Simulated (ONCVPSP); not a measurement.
**Ni, ONCV: a sweep of the fcfact**

Aim: generate and test one potential in full, then change the fcfact and see what happens to hardness, ghosts and transferability.

Method: ONCVPSP 4.0.1, PW91, scalar-relativistic.

4 further runs of the same task are left out: 4 set aside as unsound or not needed.

## (1) Settings

Typed settings, in words:

```
element                 : nickel (Ni, Z = 28)
type                    : optimised norm-conserving Vanderbilt (ONCV)
frozen core             : [Ne]
valence charge          : 18
reference configuration : 3s2 3p6 3d8 (charge +2)
partial waves           : 3s: rc 0.90 bohr, ncon 4, nbas 8, qcut 10.2 1/bohr, 3 projectors, debl 2.4 Ha; 3p: rc 0.80 bohr, ncon 4, nbas 7, qcut 11.9 1/bohr, 2 projectors, debl 1.8 Ha; 3d: rc 0.75 bohr, ncon 4, nbas 9, qcut 13.8 1/bohr, 2 projectors, debl 1.9 Ha; f scattering state at 0.09 Ha: rc 0.75 bohr, ncon 4, nbas 8, qcut 15 1/bohr, 1 projector
local potential         : polynomial inside 0.70 bohr (lpopt 3, dvloc0 6 Ha)
core correction         : Teter function, fcfact 2.2, rcfact 1.1
```

The nodes and maxima of the atom's own shells, from an earlier all-electron run, set the scale for the radii.

All-electron outer shells of the reference configuration (PW91, scalar-relativistic, ld1.x):

| shell | level (eV) | outermost node (bohr) | outermost maximum (bohr) |
| --- | --- | --- | --- |
| 3s | -130.78 | 0.30 | 0.64 |
| 3p | -91.18 | 0.27 | 0.65 |
| 3d | -28.47 | – | 0.63 |
| 4s | -21.75 | 0.91 | 2.02 |
| 4p | -15.17 | 0.99 | 2.44 |

## (2) Generation of the first potential

Contents of Ni.dat:

```
# ATOM AND REFERENCE CONFIGURATION
# atsym  z   nc   nv     iexc    psfile
  Ni 28.00    3    3  -109134      upf
#
#   n    l    f
    1    0    2.00
    2    0    2.00
    2    1    6.00
    3    0    2.00
    3    1    6.00
    3    2    8.00
#
# PSEUDOPOTENTIAL AND OPTIMIZATION
# lmax
    3
#
#   l,   rc,      ep,       ncon, nbas, qcut
    0    0.90    0.00    4    8   10.20
    1    0.80    0.00    4    7   11.90
    2    0.75    0.00    4    9   13.80
    3    0.75    0.09    4    8   15.00
#
# LOCAL POTENTIAL
# lloc, lpopt,  rc(5),   dvloc0
    4    3    0.70    6.00
#
# VANDERBILT-KLEINMAN-BYLANDER PROJECTORs
# l, nproj, debl
    0    3    2.40
    1    2    1.80
    2    2    1.90
    3    1    3.70
#
# MODEL CORE CHARGE
# icmod, fcfact, rcfact
    3    2.20    1.10
#
# LOG DERIVATIVE ANALYSIS
# epsh1, epsh2, depsh
   -6.00    5.00    0.04
#
# OUTPUT GRID
# rlmax, drl
    6.00    0.01
#
# TEST CONFIGURATIONS
# ncnf
    4
# nvcnf
#   n    l    f
    4
    3    0    2.00
    3    1    6.00
    3    2    8.00
    4    0    2.00
#
    4
    3    0    2.00
    3    1    6.00
    3    2    8.00
    4    0    1.00
#
    3
    3    0    2.00
    3    1    6.00
    3    2    7.00
#
    3
    3    0    2.00
    3    1    6.00
    3    2    9.00
#
```

On the command line:

```bash
$ oncvpsp.x < Ni.dat > Ni.out
```

Output in Ni.out (without the consistency checks and plot data):

```text
ONCVPSP  (Optimized Norm-Conservinng Vanderbilt PSeudopotential)
scalar-relativistic version 4.0.1

#   n    l    f        energy (Ha)
    1    0    2.00    -3.0258972E+02
    2    0    2.00    -3.6802368E+01
    2    1    6.00    -3.1770556E+01
    3    0    2.00    -4.8059146E+00
    3    1    6.00    -3.3507123E+00
    3    2    8.00    -1.0462278E+00

Reference configufation results
  iterations    28
  all-electron total energy (Ha)   -1.51993662D+03

Begin loop to  construct optimized pseudo wave functions
and semi-local pseudopoentials for all angular momenta

WARNING wellstate: negative energy specified for n= 4 l=  0
WARNING scattering state with energy  0.25000000
WARNING will be used for the first projector

   Wellstate for l =  0  n =  5
     eigenvalue =   0.2500
     asymptotic potential =   0.7500
     half-point radius =  3.1140

   Wellstate for l =  0  n =  6
     eigenvalue =   2.6500
     asymptotic potential =   3.1500
     half-point radius =  2.7548

Calculating optimized projector #   1

 for l=   0

    Fraction of norm inside rc  0.754345
    Optimizing pswf for qcut=  10.18 a_B^-1,  ecut=  51.82 Ha
    Residual kinetic energy error=  9.97D-04 Ha

    Energy error per electron        Cutoff
         Ha          eV             Ha
         0.01000     0.27211       40.45
         0.00100     0.02721       52.50
         0.00010     0.00272      194.56
         0.00001     0.00027      234.59

Calculating optimized projector #   2

 for l=   0

    Fraction of norm inside rc  0.020994
    Optimizing pswf for qcut=  10.18 a_B^-1,  ecut=  51.82 Ha
    Residual kinetic energy error=  1.57D-04 Ha

    Energy error per electron        Cutoff
         Ha          eV             Ha
         0.01000     0.27211       27.59
         0.00100     0.02721       42.65
         0.00010     0.00272       54.54
         0.00001     0.00027      133.41

Calculating optimized projector #   3

 for l=   0

    Fraction of norm inside rc  0.018018
    Optimizing pswf for qcut=  10.18 a_B^-1,  ecut=  51.82 Ha
    Residual kinetic energy error=  2.75D-04 Ha

    Energy error per electron        Cutoff
         Ha          eV             Ha
         0.01000     0.27211       30.71
         0.00100     0.02721       45.44
         0.00010     0.00272       58.94
         0.00001     0.00027      137.00

WARNING wellstate: negative energy specified for n= 4 l=  1
WARNING scattering state with energy  0.25000000
WARNING will be used for the first projector

   Wellstate for l =  1  n =  5
     eigenvalue =   0.2500
     asymptotic potential =   0.7500
     half-point radius =  4.0919

Calculating optimized projector #   1

 for l=   1

    Fraction of norm inside rc  0.586061
    Optimizing pswf for qcut=  11.89 a_B^-1,  ecut=  70.70 Ha
    Residual kinetic energy error=  4.87D-04 Ha

    Energy error per electron        Cutoff
         Ha          eV             Ha
         0.01000     0.27211       30.21
         0.00100     0.02721       61.48
         0.00010     0.00272      185.82
         0.00001     0.00027      234.52

Calculating optimized projector #   2

 for l=   1

    Fraction of norm inside rc  0.023227
    Optimizing pswf for qcut=  11.89 a_B^-1,  ecut=  70.70 Ha
    Residual kinetic energy error=  3.94D-05 Ha

    Energy error per electron        Cutoff
         Ha          eV             Ha
         0.01000     0.27211       21.85
         0.00100     0.02721       31.01
         0.00010     0.00272       60.47
         0.00001     0.00027      113.11

   Wellstate for l =  2  n =  4
     eigenvalue =   0.8538
     asymptotic potential =   1.3538
     half-point radius =  1.8504

Calculating optimized projector #   1

 for l=   2

    Fraction of norm inside rc  0.413887
    Optimizing pswf for qcut=  13.81 a_B^-1,  ecut=  95.41 Ha
    Residual kinetic energy error=  6.90D-03 Ha

    Energy error per electron        Cutoff
         Ha          eV             Ha
         0.01000     0.27211       91.31
         0.00100     0.02721      353.88
         0.00010     0.00272      552.27
         0.00001     0.00027      719.18

Calculating optimized projector #   2

 for l=   2

    Fraction of norm inside rc  0.061884
    Optimizing pswf for qcut=  13.81 a_B^-1,  ecut=  95.41 Ha
    Residual kinetic energy error=  1.75D-03 Ha

    Energy error per electron        Cutoff
         Ha          eV             Ha
         0.01000     0.27211       79.03
         0.00100     0.02721      101.11
         0.00010     0.00272      254.56
         0.00001     0.00027      671.22

   Wellstate for l =  3  n =  4
     eigenvalue =   0.0900
     asymptotic potential =   0.5900
     half-point radius =  5.7898

Calculating optimized projector #   1

 for l=   3

    Fraction of norm inside rc  0.000084
    Optimizing pswf for qcut=  14.98 a_B^-1,  ecut= 112.26 Ha
    Residual kinetic energy error=  6.72D-08 Ha

    Energy error per electron        Cutoff
         Ha          eV             Ha
         0.01000     0.27211        2.74
         0.00100     0.02721        8.14
         0.00010     0.00272       25.15
         0.00001     0.00027       53.02

Construct Vanderbilt / Kleinmman-Bylander projectors

B matrix Hermiticity error, ll=   0
   1   2   -5.5508E-04
   1   3    8.2112E-04
   2   3    6.4472E-05

  Orthonormal projector coefficients  7.0219E+01  1.7622E+01  3.5181E+00

B matrix Hermiticity error, ll=   1
   1   2   -3.7180E-04

  Orthonormal projector coefficients  5.2798E+00  1.1388E+00

B matrix Hermiticity error, ll=   2
   1   2    2.2729E-04

  Orthonormal projector coefficients -4.1439E+01 -1.3409E+01

Model core correction analysis
  based on d2Exc/dn_idn_j

d2excae - all-electron derivatives

   -4.313336D-02   -4.002471D-02   -2.997181D-02
   -4.002491D-02   -3.839194D-02   -2.956910D-02
   -2.997218D-02   -2.956929D-02   -2.791675D-02

d2excps - pseudofunction derivatives with no core correction

   -4.361521D-02   -4.119129D-02   -3.330214D-02
   -4.119139D-02   -3.945040D-02   -3.272088D-02
   -3.330249D-02   -3.272102D-02   -3.026425D-02

rms 2nd derivative error    2.395230E-03

rmatch, rhocmatch    0.3646   70.2034

Teter function model core charge with specified parameters

d2excps - pseudofunction derivatives with core correction

   -4.232925D-02   -4.042631D-02   -3.285271D-02
   -4.042638D-02   -3.900171D-02   -3.241988D-02
   -3.285289D-02   -3.241999D-02   -3.002578D-02

rms 2nd derivative error    2.072048E-03

Pseudoatom total energy -168.632714

Diagnostic tests using Vanderbilt-Kleinman-Bylander pseudopotentials
  1 or more projectors used as specified by nproj input data

   l    rcore       rmatch      e in        delta e   norm test  slope test

   0   0.9052219   0.9327064  -4.8059146  -0.0000452   1.0002240   1.0002582
   0   0.9052219   0.9327064   0.2500000   0.0000539   1.0006041   1.0006041
   0   0.9052219   0.9327064   2.6500000   0.0001652   1.0007097   1.0007097

   1   0.8031477   0.8275330  -3.3507123  -0.0000596   1.0002081   1.0002931
   1   0.8031477   0.8275330   0.2500000   0.0000657   1.0005162   1.0005162

   2   0.7519997   0.7748320  -1.0462278   0.0000599   1.0001589   1.0001132
   2   0.7519997   0.7748320   0.8537722   0.0000149   1.0004225   1.0004225

   3   0.7519997   0.7748320   0.0900000   0.0005826   1.0000110   1.0000110

 Testing for bound ghosts
   n   l    E NL Schr. Eq   E Basis Diag.   E Cutoff

   1   0       -4.805960       -4.805638    425.68

   2   1       -3.350772       -3.345071    343.80

   3   2       -1.046168       -0.966842    782.10

   4   3       -0.132158        2.439157    515.55

 Testing for highly-localized positive-energy ghosts
       l    <radius>/rc     E Basis Diag.   E Cutoff

Test configuration 0

   n   l     f        eae           eps        diff
   1   0  2.0000 -302.58971978
   2   0  2.0000  -36.80236754
   2   1  6.0000  -31.77055587
   3   0  2.0000   -4.80591465   -4.80595987   -4.52D-05
   3   1  6.0000   -3.35071227   -3.35077184   -5.96D-05
   3   2  8.0000   -1.04622779   -1.04616791    5.99D-05

    Total energies and differences
      AE_ref= -1.51993662D+03  AE_tst= -1.51993662D+03  dif=  0.00D+00
      PS_ref= -1.68632714D+02  PS_tst= -1.68632714D+02  dif= -5.40D-13
      PSP excitation error=  5.40D-13

Test configuration 1

   n   l     f        eae           eps        diff
   1   0  2.0000 -301.85856768
   2   0  2.0000  -36.08972334
   2   1  6.0000  -31.05636345
   3   0  2.0000   -4.08134330   -4.08179777   -4.54D-04
   3   1  6.0000   -2.62532821   -2.62581494   -4.87D-04
   3   2  8.0000   -0.32905494   -0.32888204    1.73D-04
   4   0  2.0000   -0.20964523   -0.20967510   -2.99D-05

    Total energies and differences
      AE_ref= -1.51993662D+03  AE_tst= -1.52092156D+03  dif= -9.85D-01
      PS_ref= -1.68632714D+02  PS_tst= -1.69617787D+02  dif= -9.85D-01
      PSP excitation error=  1.34D-04

Test configuration 2

   n   l     f        eae           eps        diff
   1   0  2.0000 -302.19600430
   2   0  2.0000  -36.41981916
   2   1  6.0000  -31.38707705
   3   0  2.0000   -4.41685197   -4.41713476   -2.83D-04
   3   1  6.0000   -2.96135170   -2.96166506   -3.13D-04
   3   2  8.0000   -0.66237965   -0.66225359    1.26D-04
   4   0  1.0000   -0.48698835   -0.48701188   -2.35D-05

    Total energies and differences
      AE_ref= -1.51993662D+03  AE_tst= -1.52057644D+03  dif= -6.40D-01
      PS_ref= -1.68632714D+02  PS_tst= -1.69272600D+02  dif= -6.40D-01
      PSP excitation error=  6.84D-05

Test configuration 3

   n   l     f        eae           eps        diff
   1   0  2.0000 -303.34227201
   2   0  2.0000  -37.57595594
   2   1  6.0000  -32.54216444
   3   0  2.0000   -5.53535616   -5.53617732   -8.21D-04
   3   1  6.0000   -4.07186066   -4.07250030   -6.40D-04
   3   2  7.0000   -1.73386856   -1.73350617    3.62D-04

    Total energies and differences
      AE_ref= -1.51993662D+03  AE_tst= -1.51855568D+03  dif=  1.38D+00
      PS_ref= -1.68632714D+02  PS_tst= -1.67251866D+02  dif=  1.38D+00
      PSP excitation error=  9.61D-05

Test configuration 4

   n   l     f        eae           eps        diff
   1   0  2.0000 -301.98278723
   2   0  2.0000  -36.18265091
   2   1  6.0000  -31.15227005
   3   0  2.0000   -4.20191669   -4.20160786    3.09D-04
   3   1  6.0000   -2.75197869   -2.75166970    3.09D-04
   3   2  9.0000   -0.47957504   -0.47954145    3.36D-05

    Total energies and differences
      AE_ref= -1.51993662D+03  AE_tst= -1.52068818D+03  dif= -7.52D-01
      PS_ref= -1.68632714D+02  PS_tst= -1.69384269D+02  dif= -7.52D-01
      PSP excitation error= -3.11D-06
```

It took 6.3 s on 1 thread, shared host.

The projector energies used in the s channel were -4.806, 0.250, 2.650 Ha; the program set a typed value aside. The projector energies used in the p channel were -3.351, 0.250 Ha; the program set a typed value aside.

All-electron and pseudo partial waves u(r) = r·R(r), from the program's wave files:

| r (bohr) | 3d AE | 3d PS | 3s AE | 3s PS |
| --- | --- | --- | --- | --- |
| 0.045 | 0.0141 | 0.0034 | 0.2922 | 0.0714 |
| 0.090 | 0.0754 | 0.0245 | -0.2416 | 0.1463 |
| 0.135 | 0.1794 | 0.0754 | -0.6158 | 0.2280 |
| 0.180 | 0.3065 | 0.1616 | -0.6814 | 0.3193 |
| 0.225 | 0.4390 | 0.2823 | -0.5154 | 0.4213 |
| 0.270 | 0.5648 | 0.4300 | -0.2228 | 0.5332 |
| 0.315 | 0.6766 | 0.5876 | 0.1121 | 0.6521 |
| 0.360 | 0.7710 | 0.7356 | 0.4343 | 0.7731 |
| 0.405 | 0.8471 | 0.8600 | 0.7132 | 0.8903 |
| 0.450 | 0.9057 | 0.9549 | 0.9365 | 0.9979 |
| 0.495 | 0.9479 | 1.0162 | 1.1012 | 1.0912 |
| 0.540 | 0.9754 | 1.0407 | 1.2110 | 1.1664 |
| 0.585 | 0.9905 | 1.0349 | 1.2739 | 1.2209 |
| 0.630 | 0.9951 | 1.0144 | 1.2973 | 1.2522 |
| 0.675 | 0.9911 | 0.9952 | 1.2895 | 1.2590 |
| 0.720 | 0.9804 | 0.9804 | 1.2582 | 1.2418 |
| 0.765 | 0.9644 | 0.9643 | 1.2097 | 1.2030 |
| 0.810 | 0.9444 | 0.9443 | 1.1494 | 1.1476 |
| 0.855 | 0.9214 | 0.9213 | 1.0816 | 1.0812 |
| 0.900 | 0.8962 | 0.8961 | 1.0097 | 1.0095 |
| 0.945 | 0.8696 | 0.8695 | 0.9364 | 0.9361 |
| 0.990 | 0.8420 | 0.8418 | 0.8634 | 0.8632 |
| 1.035 | 0.8138 | 0.8137 | 0.7924 | 0.7922 |
| 1.080 | 0.7855 | 0.7854 | 0.7242 | 0.7240 |
| 1.125 | 0.7572 | 0.7571 | 0.6595 | 0.6593 |
| 1.170 | 0.7291 | 0.7290 | 0.5987 | 0.5986 |

Densities times 4π (e/bohr³); a dash where the program caps the true core:

| r (bohr) | pseudo valence | true core | model core |
| --- | --- | --- | --- |
| 0.045 | 5.755 | – | 148.3 |
| 0.135 | 13.93 | – | 107.5 |
| 0.225 | 33.62 | – | 55.27 |
| 0.315 | 58.55 | 157.5 | 19.11 |
| 0.405 | 72.84 | 35.83 | 3.962 |
| 0.495 | 71.28 | 7.681 | 0.3591 |
| 0.585 | 58.54 | 1.61 | 0.001986 |
| 0.675 | 43.79 | 0.3325 | 0.003183 |
| 0.765 | 31.49 | 0.06844 | 0.0002685 |
| 0.855 | 21.79 | 0.01403 | 0.0001251 |
| 0.945 | 14.79 | 0.002905 | 4.72e-05 |
| 1.035 | 9.982 | 0.000603 | 6.53e-06 |
| 1.125 | 6.746 | 0.0001262 | 1.003e-05 |

## (3) The configuration tests of the same run

Energies count from the reference configuration 3s2 3p6 3d8; the error is all-electron less pseudo.

```csv
valence configuration,charge,ΔE all-electron (eV),error AE − PS (meV)
3s2 3p6 3d8 4s2,0,-26.802,+3.6
3s2 3p6 3d8 4s1,+1,-17.410,+1.9
3s2 3p6 3d7,+3,37.577,+2.6
3s2 3p6 3d9,+1,-20.451,-0.1
```

## (4) Scattering by logarithmic derivatives

Taken from the files of the generation run. The phase is arctan(r·R′/R) of the radial function R, unwrapped, with energies in Ha. A pole is an energy at which the radial function vanishes at the test radius. The pseudo phase is shifted by a multiple of π to meet the all-electron one at the reference energy. Levels narrower than the energy grid can be missing from the poles. The last column is the largest difference on the grid between −0.5 and +0.5 Ha.

| channel | radius (bohr) | reference (Ha) | poles AE | poles PS | window around the reference with phases within 0.05 rad (Ha) | largest difference near zero (rad) |
| --- | --- | --- | --- | --- | --- | --- |
| s | 0.92 | -4.81 | -0.89 | -0.89 | the whole range | 0.000 |
| p | 0.81 | -3.35 | 3.23 | 3.23 | the whole range | 0.000 |
| d | 0.76 | -1.05 | none | none | the whole range | 0.000 |
| f | 0.76 | 0.09 | none | none | the whole range | 0.000 |

Phases (rad) along the scan:

| E (Ha) | f AE | f PS | d AE | d PS |
| --- | --- | --- | --- | --- |
| -5.96 | 1.188 | 1.188 | 0.700 | 0.700 |
| -5.40 | 1.176 | 1.176 | 0.591 | 0.591 |
| -4.84 | 1.163 | 1.163 | 0.453 | 0.453 |
| -4.28 | 1.148 | 1.148 | 0.282 | 0.282 |
| -3.72 | 1.132 | 1.132 | 0.075 | 0.075 |
| -3.16 | 1.115 | 1.115 | -0.158 | -0.158 |
| -2.60 | 1.095 | 1.095 | -0.395 | -0.395 |
| -2.04 | 1.074 | 1.074 | -0.614 | -0.614 |
| -1.48 | 1.050 | 1.050 | -0.800 | -0.800 |
| -0.92 | 1.024 | 1.024 | -0.951 | -0.951 |
| -0.36 | 0.994 | 0.994 | -1.071 | -1.071 |
| 0.20 | 0.960 | 0.960 | -1.168 | -1.168 |
| 0.76 | 0.922 | 0.922 | -1.247 | -1.247 |
| 1.32 | 0.878 | 0.878 | -1.312 | -1.312 |
| 1.88 | 0.827 | 0.827 | -1.366 | -1.366 |
| 2.44 | 0.768 | 0.769 | -1.413 | -1.413 |
| 3.00 | 0.700 | 0.700 | -1.453 | -1.453 |
| 3.56 | 0.619 | 0.620 | -1.489 | -1.489 |
| 4.12 | 0.525 | 0.527 | -1.522 | -1.522 |
| 4.68 | 0.416 | 0.418 | -1.552 | -1.552 |

## (5) Convergence and ghost test

From the same output: the cutoffs (Ha) at which the residual kinetic energy of the hardest occupied pseudo-wave falls to 1 and 0.1 mHa per electron are 354 Ha and 552 Ha.

The program's own ghost test: no bound ghost flagged; no localised positive-energy state flagged.

Cutoff (Ha) at which the first wave of each channel reaches a given error (Ha per electron):

| error | s | p | d | f |
| --- | --- | --- | --- | --- |
| 1.0e-02 | 40.5 | 30.2 | 91.3 | 2.7 |
| 3.2e-03 | 45.9 | 35.7 | 141.2 | 4.9 |
| 1.0e-03 | 52.5 | 61.5 | 353.9 | 8.1 |
| 3.2e-04 | 117.1 | 81.1 | 512.5 | 15.0 |
| 1.0e-04 | 194.6 | 185.8 | 552.3 | 25.2 |
| 3.2e-05 | 215.9 | 215.2 | 591.6 | 38.2 |
| 1.0e-05 | 234.6 | 234.5 | 719.2 | 53.0 |

[end of part 1 of 2]
